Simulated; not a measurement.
# CuI: response to strain

CuI is deformed so: equal xx and yy strain of +2 %. What stress and forces result, by LAPW, PAW and all-electron datasets made for the crystal?

Computed with an electronic-structure code (DFT PBE, scalar-relativistic, unless a step's input says otherwise).

## Step 1: The structure to begin with

The structure is hexagonal, space group P6_3mc (No. 186). Conventional cell: a = 4.310 Å, b = 4.310 Å, c = 7.090 Å, α = 90.00°, β = 90.00°, γ = 120.00°. Around Cu (site symmetry 3m) lie 4 I at 2.62 to 2.73 Å. I (site symmetry 3m) has 4 Cu at 2.62 to 2.73 Å as nearest neighbours.

Coordinates:

```cif
data_structure
_symmetry_space_group_name_H-M 'P 1'
_symmetry_Int_Tables_number 1
_cell_length_a 4.3100
_cell_length_b 4.3100
_cell_length_c 7.0900
_cell_angle_alpha 90.000
_cell_angle_beta 90.000
_cell_angle_gamma 120.000
_cell_volume 114.06
loop_
_atom_site_label
_atom_site_type_symbol
_atom_site_fract_x
_atom_site_fract_y
_atom_site_fract_z
_atom_site_occupancy
Cu1 Cu 0.33333 0.66667 0.00000 1
Cu2 Cu 0.66667 0.33333 0.50000 1
I1 I 0.33333 0.66667 0.38500 1
I2 I 0.66667 0.33333 0.88500 1
```

Atoms are numbered in the order of the input: Cu1, Cu2, I3, I4.

## Step 2: The deformed structure

Space group P6_3mc before, P6_3mc after.

## Step 3: Full-potential LAPW

Contents of input.yaml:

```yaml
crystal:
  lattice:
    - [4.3962002251, 0.0, 0.0]
    - [-2.1981001126, 3.807221075, 0.0]
    - [0.0, 0.0, 7.09]
  atoms:
    - { symbol: Cu, position: [0.3333333333, 0.6666666667, 0.0] }
    - { symbol: Cu, position: [0.6666666667, 0.3333333333, 0.5] }
    - { symbol: I, position: [0.3333333333, 0.6666666667, 0.385] }
    - { symbol: I, position: [0.6666666667, 0.3333333333, 0.885] }
kpoints:
  mp_grid: { grid: [11, 11, 6] }
  band_path:
    path:
      - [0.0, 0.0, 0.0]
      - [0.5, 0.0, 0.0]
      - [0.3333333333, 0.3333333333, 0.0]
      - [0.0, 0.0, 0.0]
      - [0.0, 0.0, 0.5]
      - [0.5, 0.0, 0.5]
      - [0.3333333333, 0.3333333333, 0.5]
      - [0.0, 0.0, 0.5]
      - [0.5, 0.0, 0.5]
    npoints: 5
scf:
  occupations: { method: fermi_dirac, width: 0.03 }
hamiltonian:
  xc: pbe
  pseudopotentials: { kind: all_electron, lapw: { basis_error: 0.001 } }
output:
  forces: true
  stress: true
  eigenvalues: true
```

Launch:

```console
$ dft run input.yaml --threads 1 --pin off --max-ram 4096MiB --backend cpu --events-out ev --progress --plain --runs-dir out
```

The program printed, shortened:

```text
LAPW: plane waves up to 8.448 Å⁻¹, error target 1.0e-3 eV per atom; small_component_spin mean_spin; Cu in spheres of 1.322 Å, 19 of its electrons in bands, Dirac shells []; I in spheres of 1.344 Å, 25 of its electrons in bands, Dirac shells []
[...]
Pseudopotentials: kind: all_electron
Pseudopotential: Cu, LAPW, valence charge 19, Koelling and Harmon's equation, gaussian nucleus
Pseudopotential: I, LAPW, valence charge 25, Koelling and Harmon's equation, gaussian nucleus
Functional definition: PBE
[...]
Crystal: 4 atoms, lattice volume = 118.668 Å³
Basis set: ecut = 271.9296018884437 eV, 1189 PW (Γ), exchange–correlation at level 2
Bands: 53, of which v1, the nominal top of the filled ones, is band 44 counted from 1 (43 counted from 0)
Symmetry: 12 space group operations
Space group: P63mc (ITA 186), of the structure as read, at distance tolerance 4.9e-5 Å
k-points: 64 of 726 (time reversal used)
[...]
SCF iter   1: F=—  HF=-477353.226872 eV  |F-HF|=—  |Δ(HF+E_count)|=         —  Δρ=1.48e-2  dr2=2.67e-1  ethr=3.02e-4  ⟨swp⟩=2.8  Hψ=22766  notcnv=0
[...]
the basis was enlarged: its passes take 236.6 KiB over the memory plan, 1 of 1 planned eigensolver slots
[...]
SCF iter  11: F=-477352.862192 eV  HF=-477352.862192 eV  |F-HF|=3.49e-10  |Δ(HF+E_count)|=   4.45e-8  Δρ=1.08e-6  dr2=2.73e-9  ethr=4.38e-11  ⟨swp⟩=3.0  Hψ=10861  notcnv=0
[...]
NSCF: frozen V_eff on 41 k-points
SCF converged after 11 iterations
Free energy (F): -477352.862192 eV
[...]
E sigma→0 (E₀):  -477352.862192 eV
Fermi energy:    8.877108 eV
[...]
--- Forces (eV/Å), atoms counted from 1 ---
  atom   1  Cu     0.00000000     0.00000000     0.08584873
  atom   2  Cu     0.00000000    -0.00000000     0.08584873
  atom   3  I      0.00000000     0.00000000    -0.08584946
  atom   4  I     -0.00000000    -0.00000000    -0.08584946
[...]
--- Stress (GPa, compression-positive) ---
       -1.901376      -0.000000       0.000000
       -0.000000      -1.901376       0.000000
        0.000000       0.000000      -1.518290
  P = ⅓ Tr σ = -1.7737 GPa (-17.737 kbar)
--- Band table (eV; the first three rows and the last of 64) ---
[...]
```

Wall time 2.7 min (1 thread of Intel Xeon Platinum 8488C (Sapphire Rapids), shared host); peak memory 0.76 GiB.

Result: pressure -1.77 GPa; gap 1.01 eV, direct at Γ; largest force 0.086 eV/Å.

## Step 4: PAW on the default files

Contents of input.yaml:

```yaml
crystal:
  lattice:
    - [4.3962002251, 0.0, 0.0]
    - [-2.1981001126, 3.807221075, 0.0]
    - [0.0, 0.0, 7.09]
  atoms:
    - { symbol: Cu, position: [0.3333333333, 0.6666666667, 0.0] }
    - { symbol: Cu, position: [0.6666666667, 0.3333333333, 0.5] }
    - { symbol: I, position: [0.3333333333, 0.6666666667, 0.385] }
    - { symbol: I, position: [0.6666666667, 0.3333333333, 0.885] }
kpoints:
  mp_grid: { grid: [11, 11, 6] }
scf:
  occupations: { method: fermi_dirac, width: 0.03 }
hamiltonian:
  xc: pbe
  pseudopotentials: { kind: paw }
output:
  forces: true
  stress: true
  eigenvalues: true
  efg: { contact_densities: true }
```

Launch:

```console
$ dft run input.yaml --threads 1 --pin off --max-ram 4096MiB --backend cpu --events-out ev --progress --plain --runs-dir out
```

The program printed, shortened:

```text
I: output.efg is read without spin–orbit coupling, which moves field gradients at and beside such atoms by some per cent and up to a factor of two; PAW files take it under magnetization.noncollinear and magnetization.spin_orbit
[...]
Pseudopotentials: kind: paw
Pseudopotential: Cu, paw, valence charge 19, recommended cutoff 420 eV (normal)
Pseudopotential: I, paw, valence charge 17, recommended cutoff 420 eV (normal)
[... 1 set-up line as earlier in the session ...]
[...]
Crystal: 4 atoms, lattice volume = 118.668 Å³
Basis set: ecut = 420 eV, 2321 PW (Γ), exchange–correlation on 60×60×96 points (8 copies of the dense FFT grid, shifted against one another)
Bands: 44, of which v1, the nominal top of the filled ones, is band 36 counted from 1 (35 counted from 0)
[... 2 set-up lines as earlier in the session ...]
[...]
--- Stress (GPa, compression-positive) ---
       -1.910782      -0.000000      -0.000000
       -0.000000      -1.910782       0.000000
       -0.000000       0.000000      -1.526000
  P = ⅓ Tr σ = -1.7825 GPa (-17.825 kbar)
--- PAW observables at the nuclei: V_zz in 10²¹ V/m², potentials from the cell's mean, atoms counted from 1 ---
  atom   1  Cu V_zz =    +0.348926   η = 0.0000   by run symmetry: allowed
            electrostatic potential = -3754.669303 V   contact ρ = 147541.901331 e/Å³
  atom   2  Cu V_zz =    +0.348926   η = 0.0000   by run symmetry: allowed
            electrostatic potential = -3754.669303 V   contact ρ = 147541.901331 e/Å³
  atom   3  I  V_zz =    -3.558563   η = 0.0000   by run symmetry: allowed
            electrostatic potential = -8886.925429 V   contact ρ = 1603922.635131 e/Å³
  atom   4  I  V_zz =    -3.558563   η = 0.0000   by run symmetry: allowed
            electrostatic potential = -8886.925429 V   contact ρ = 1603922.635131 e/Å³
--- Band table (eV; the first three rows and the last of 64) ---
[...]
```

Run time: 22 s. Hardware: 1 thread of Intel Xeon Platinum 8488C (Sapphire Rapids), shared host; peak memory 0.57 GiB.

In short: pressure -1.78 GPa; gap on the k mesh 1.01 eV; largest force 0.086 eV/Å; Vzz Cu1 0.35 (η = 0.00), I3 -3.56 (η = 0.00) (10²¹ V/m²).

## Step 5: All-electron PAW on datasets made for the crystal

Changes to input.yaml since step 4:

```diff
@@ -16,3 +16,3 @@
   xc: pbe
-  pseudopotentials: { kind: paw }
+  pseudopotentials: { kind: all_electron, datasets: crystal }
 output:
```

Launch:

```console
$ dft run input.yaml --threads 1 --pin off --max-ram 4096MiB --backend cpu --events-out ev --progress --plain --runs-dir out
```

The program printed:

```text
hamiltonian.pseudopotentials.datasets: crystal makes datasets for this crystal and solves the spheres of its atoms anew in each pass: cutoff 220.0 eV, the density's 880.0 eV; for an error of 0.50 meV an atom under PBE, 2.0 meV for the cell; an energy difference from a run of another recipe may be off by several times the error for the cell, under r2SCAN by more, where some 0.1 meV an atom stays at smaller errors; Cu in spheres of 1.376 Å, 11 of its electrons in bands, 8 on its site; I in spheres of 1.286 Å, 7 of its electrons in bands, 10 on its site; only band paths and densities of states list, in semicore columns, the levels of the semicore shells that are solved separately: 3s of Cu, 3p of Cu, 4d of I
I: output.efg is read without spin–orbit coupling, which moves field gradients at and beside such atoms by some per cent and up to a factor of two; PAW files take it under magnetization.noncollinear and magnetization.spin_orbit
Engine: dft
[... 1 set-up line as earlier in the session ...]
Pseudopotential: Cu, paw, valence charge 19, recommended cutoff 220 eV (normal), Koelling and Harmon's equation, gaussian nucleus
Pseudopotential: I, paw, valence charge 17, recommended cutoff 220 eV (normal), Koelling and Harmon's equation, gaussian nucleus
[... 1 set-up line as earlier in the session ...]
  parameter kappa = 0.804
  parameter beta = 0.06672455060314922
  exchange = pbe_x(kappa = kappa, mu = beta*pi^2/3)
  correlation = pbe_c(beta = beta)
Crystal: 4 atoms, lattice volume = 118.668 Å³
Basis set: ecut = 220 eV, 881 PW (Γ), exchange–correlation on 48×48×72 points (8 copies of the dense FFT grid, shifted against one another)
Bands: 22, of which v1, the nominal top of the filled ones, is band 18 counted from 1 (17 counted from 0)
[... 2 set-up lines as earlier in the session ...]
k-points: 64 of 726 (time reversal used)
Non-local potential: Cu, projectors of the file, l = 0: 1, l = 1: 1, l = 2: 2
Non-local potential: I, projectors of the file, l = 0: 1, l = 1: 1
PAW form: soft (Blöchl's): semilocal exchange-correlation on the pseudo side does not see the compensation charge
PAW one-centre angular grid: Cu, 590 points (default); XC on its mesh's 1925 points in the sphere
PAW one-centre angular grid: I, 110 points (default); XC on its mesh's 1835 points in the sphere
Initial density: superposition of atomic densities (neutral atoms: chi_scale 0, normalization atom)
Initial wavefunctions: pseudopotential atomic-orbital guess
Functional: x = pbe(κ = 0.804, μ = 0.2195149727645171), c = pbe(β = 0.06672455060314922)
iter 1 solved again at ethr=5.82e-3 eV; its pass at ethr=1.00e-1 eV (dr2=2.09e0 eV) is discarded
SCF iter   1: F=—  HF=-477353.111555 eV  |F-HF|=—  |Δ(HF+E_count)|=         —  Δρ=3.29e-2  dr2=1.35e0  ethr=5.82e-3  ⟨swp⟩=5.0  Hψ=8292  notcnv=0
preconditioner: auto → Resta (q_TF=auto, 2.236 Å⁻¹)  ε∞=9.9  [insulator: Δε(μ)=0.379 eV  Ē_g=6.869 eV  σ=0.030 eV  W_gap=1.00  n_scr=22 (ndim 8)  ℏωp=20.5 eV  f_vac=0.030  D(μ)=0.00/eV (n_scr^D=0)  ε∞_Penn≈9.9]
SCF iter   2: F=—  HF=-477353.148489 eV  |F-HF|=—  |Δ(HF+E_count)|=   3.69e-2  Δρ=1.22e-2  dr2=1.78e-1  ethr=3.76e-3  ⟨swp⟩=3.9  Hψ=4114  notcnv=0  defer=2
SCF iter   3: F=—  HF=-477352.886935 eV  |F-HF|=—  |Δ(HF+E_count)|=   2.62e-1  Δρ=1.22e-2  dr2=1.73e-1  ethr=4.94e-4  ⟨swp⟩=4.2  Hψ=4644  notcnv=0  defer=6
iter 4 solved again at ethr=4.30e-5 eV; its pass at ethr=4.81e-4 eV (dr2=1.55e-2 eV) is discarded
SCF iter   4: F=—  HF=-477352.860955 eV  |F-HF|=—  |Δ(HF+E_count)|=   2.60e-2  Δρ=3.41e-3  dr2=1.37e-2  ethr=4.30e-5  ⟨swp⟩=3.1  Hψ=6226  notcnv=0  defer=7
eigensolver tolerance schedule: the retry pair's looser diagonalisation over-reported the residual by 0.13 of it (diagonalisation noise at 0.15 of the residual, at the tolerance the schedule requests for it); recorded, not acted on — ethr = c·dr2/N_el stays at c = 1.0e-1
SCF iter   5: F=—  HF=-477352.860987 eV  |F-HF|=—  |Δ(HF+E_count)|=   3.16e-5  Δρ=1.36e-3  dr2=2.47e-3  ethr=3.80e-5  ⟨swp⟩=2.7  Hψ=2737  notcnv=0  defer=7
SCF iter   6: F=—  HF=-477352.863389 eV  |F-HF|=—  |Δ(HF+E_count)|=   2.40e-3  Δρ=6.77e-4  dr2=8.42e-4  ethr=6.85e-6  ⟨swp⟩=3.2  Hψ=4236  notcnv=0  defer=6
SCF iter   7: F=—  HF=-477352.863536 eV  |F-HF|=—  |Δ(HF+E_count)|=   1.46e-4  Δρ=2.89e-4  dr2=2.09e-4  ethr=2.34e-6  ⟨swp⟩=2.9  Hψ=2715  notcnv=0  defer=5
SCF iter   8: F=—  HF=-477352.863639 eV  |F-HF|=—  |Δ(HF+E_count)|=   1.03e-4  Δρ=1.65e-4  dr2=3.67e-5  ethr=5.80e-7  ⟨swp⟩=3.8  Hψ=3707  notcnv=0  defer=4
SCF iter   9: F=—  HF=-477352.863634 eV  |F-HF|=—  |Δ(HF+E_count)|=   4.77e-6  Δρ=1.08e-4  dr2=1.54e-5  ethr=1.02e-7  ⟨swp⟩=2.2  Hψ=2611  notcnv=0  defer=4
SCF iter  10: F=—  HF=-477352.863632 eV  |F-HF|=—  |Δ(HF+E_count)|=   1.38e-6  Δρ=1.03e-5  dr2=2.08e-7  ethr=4.27e-8  ⟨swp⟩=3.4  Hψ=3552  notcnv=0  defer=1
SCF iter  11: F=—  HF=-477352.863633 eV  |F-HF|=—  |Δ(HF+E_count)|=   3.91e-7  Δρ=3.50e-6  dr2=2.31e-8  ethr=5.79e-10  ⟨swp⟩=3.1  Hψ=3697  notcnv=0  defer=1
SCF iter  12: F=—  HF=-477352.863662 eV  |F-HF|=—  |Δ(HF+E_count)|=   2.87e-5  Δρ=1.21e-5  dr2=5.29e-8  ethr=6.42e-11  ⟨swp⟩=4.0  Hψ=4477  notcnv=0  defer=1
SCF iter  13: F=—  HF=-477352.863666 eV  |F-HF|=—  |Δ(HF+E_count)|=   4.76e-6  Δρ=5.79e-5  dr2=4.54e-6  ethr=6.42e-11  ⟨swp⟩=5.3  Hψ=5522  notcnv=0
SCF iter  14: F=—  HF=-477352.863661 eV  |F-HF|=—  |Δ(HF+E_count)|=   5.77e-6  Δρ=9.88e-6  dr2=1.06e-7  ethr=6.42e-11  ⟨swp⟩=5.3  Hψ=5568  notcnv=0
SCF iter  15: F=-477352.863662 eV  HF=-477352.863662 eV  |F-HF|=1.67e-8  |Δ(HF+E_count)|=   1.18e-6  Δρ=2.39e-6  dr2=6.69e-9  ethr=6.42e-11  ⟨swp⟩=4.0  Hψ=4211  notcnv=0
SCF 1 converged in 15 iterations: F = -477352.863653 eV  dr2 = 6.69e-9
  Residual-converged pass: ⟨swp⟩=2.1  Hψ=2430  notcnv=0  max |occ|·‖R‖ = 6.6e-6 eV (tolerance 6.7e-6 eV)  dr2=6.71e-9  dr2_onsite=1.28e-8  max |Δocc| = 9.6e-14
SCF converged after 15 iterations
Free energy (F): -477352.863653 eV
Harris-Foulkes:  -477352.863653 eV  (|F-HF|=1.67e-8)
Internal energy: -477352.863653 eV  (E = F + TS)
E sigma→0 (E₀):  -477352.863653 eV
Past the cutoff: the bands carry plane waves up to 1.75 times it, of which those up to 1.5 times it add -0.000500 eV an atom, each by itself; the spheres take 0.000463 eV an atom off the energy for waves past 1.75 times it
By the cutoff:   a pressure is off by up to 0.007 GPa (1.2 times the spheres' own share and the shells' term, over an atom's volume, and 0.004 GPa: a bound that held against runs at twice the plane waves)
Past the cutoffs: a stress includes 0.0045 GPa for waves and charges beyond them, in addition to the slope of what the spheres take
In the spheres:  the bands' charges fall short by 7.4e-7 e at most (sound up to 1e-3), those of shells solved beside the bands by 2.9e-7 e (sound up to 5e-4)
Fermi energy:    8.877154 eV
--- Per-component energies (eV) ---
  The terms above E_closure are by the made datasets' own strengths, without shells solved beside the bands.
--- Forces (eV/Å), atoms counted from 1 ---
  atom   1  Cu     0.00000000     0.00000000     0.08592004
  atom   2  Cu    -0.00000000    -0.00000000     0.08592004
  atom   3  I      0.00000000    -0.00000000    -0.08593260
  atom   4  I     -0.00000000     0.00000000    -0.08593260
  max |Σ_I F_I| component: 2.51e-5 eV/Å
--- Stress (GPa, compression-positive) ---
       -1.903390      -0.000000      -0.000000
       -0.000000      -1.903390       0.000000
       -0.000000       0.000000      -1.521053
  P = ⅓ Tr σ = -1.7759 GPa (-17.759 kbar)
  It holds what live shells' own plane waves past their cutoff add
--- PAW observables at the nuclei: V_zz in 10²¹ V/m², potentials from the cell's mean, atoms counted from 1 ---
  atom   1  Cu V_zz =    +0.338004   η = 0.0000   by run symmetry: allowed
            electrostatic potential = -3754.576780 V   contact ρ = 147613.601106 e/Å³
  atom   2  Cu V_zz =    +0.338004   η = 0.0000   by run symmetry: allowed
            electrostatic potential = -3754.576780 V   contact ρ = 147613.601106 e/Å³
  atom   3  I  V_zz =    -3.551053   η = 0.0000   by run symmetry: allowed
            electrostatic potential = -8886.909006 V   contact ρ = 1603733.029657 e/Å³
  atom   4  I  V_zz =    -3.551053   η = 0.0000   by run symmetry: allowed
            electrostatic potential = -8886.909006 V   contact ρ = 1603733.029657 e/Å³
--- Band table (eV; the first three rows and the last of 64) ---
  k-point 0: bands = ["-5.3740", "-4.8946", "3.2028", "4.8638", "4.8638", "4.9299", "4.9299", "5.1008", "6.6871", "6.6871", "6.7899", "6.7899", "6.8378", "7.7811", "7.7811", "8.2376", "8.3486", "8.3486", "9.3605", "10.1239"]
  k-point 1: bands = ["-5.3450", "-4.9302", "3.3134", "4.8671", "4.8671", "4.9243", "4.9243", "4.9501", "6.6963", "6.6963", "6.7858", "6.7858", "6.8912", "7.8139", "7.8139", "7.9598", "8.3053", "8.3053", "9.7603", "10.1755"]
  k-point 2: bands = ["-5.2636", "-5.0247", "3.6238", "4.5601", "4.8770", "4.8770", "4.9100", "4.9100", "6.7200", "6.7200", "6.7722", "6.7722", "7.0422", "7.5759", "7.9074", "7.9074", "8.1912", "8.1912", "10.3125", "10.3163"]
  k-point 63: bands = ["-4.7902", "-4.7902", "3.2818", "3.2818", "4.2584", "4.2584", "5.0726", "5.0726", "6.6452", "6.6452", "6.7919", "6.7919", "6.9006", "6.9006", "7.0280", "7.0280", "7.4488", "7.4488", "11.5937", "11.5937"]
```

Wall time 37 s (1 thread of Intel Xeon Platinum 8488C (Sapphire Rapids), shared host); peak memory 0.85 GiB.

Read from it: pressure -1.78 GPa; gap on the k mesh 1.01 eV; largest force 0.086 eV/Å; Vzz Cu1 0.34 (η = 0.00), I3 -3.55 (η = 0.00) (10²¹ V/m²).

## Step 6: Side by side

Stress (GPa, compression positive):

| method | xx | yy | zz | yz | xz | xy |
| --- | --- | --- | --- | --- | --- | --- |
| LAPW | -1.90 | -1.90 | -1.52 | 0.00 | 0.00 | 0.00 |
| PAW | -1.91 | -1.91 | -1.53 | 0.00 | 0.00 | 0.00 |
| crystal datasets | -1.90 | -1.90 | -1.52 | 0.00 | 0.00 | 0.00 |

Forces (eV/Å):

| atom | LAPW x | LAPW y | LAPW z | PAW x | PAW y | PAW z | crystal datasets x | crystal datasets y | crystal datasets z |
| --- | --- | --- | --- | --- | --- | --- | --- | --- | --- |
| Cu1 | 0.000 | 0.000 | 0.086 | 0.000 | 0.000 | 0.086 | 0.000 | 0.000 | 0.086 |
| Cu2 | 0.000 | 0.000 | 0.086 | 0.000 | 0.000 | 0.086 | 0.000 | 0.000 | 0.086 |
| I3 | 0.000 | 0.000 | -0.086 | 0.000 | 0.000 | -0.086 | 0.000 | 0.000 | -0.086 |
| I4 | 0.000 | 0.000 | -0.086 | 0.000 | 0.000 | -0.086 | 0.000 | 0.000 | -0.086 |

```
          method  pressure (GPa)  gap on the k mesh (eV)  largest force (eV/Å)  Vzz Cu1 (10²¹ V/m²)  Vzz I3 (10²¹ V/m²)  SCF cycles, all passes
            LAPW           -1.77                    1.01                 0.086                    –                   –                      11
             PAW           -1.78                    1.01                 0.086                 0.35               -3.56                       8
crystal datasets           -1.78                    1.01                 0.086                 0.34               -3.55                      15
```

## Step 7: What came out

| quantity | value |
| --- | --- |
| pressure | LAPW -1.77, PAW -1.78, crystal datasets -1.78 GPa |
| largest shear or deviatoric stress (LAPW) | 0.26 GPa |

What this shows: The largest part of the stress beyond the pressure is 0.26 GPa in size, in the zz component; the atoms are carried along and not relaxed. No run of the undeformed cell stands beside it, so the pressure holds what the given cell had before the change. PAW: stress within 0.01 GPa of LAPW, forces within 1 meV/Å. Crystal datasets: stress within 0.01 GPa of LAPW, forces within 1 meV/Å. Spin-orbit coupling is left out, though the cell holds I; in elements this heavy it can shift bands and gaps by tenths of an eV.
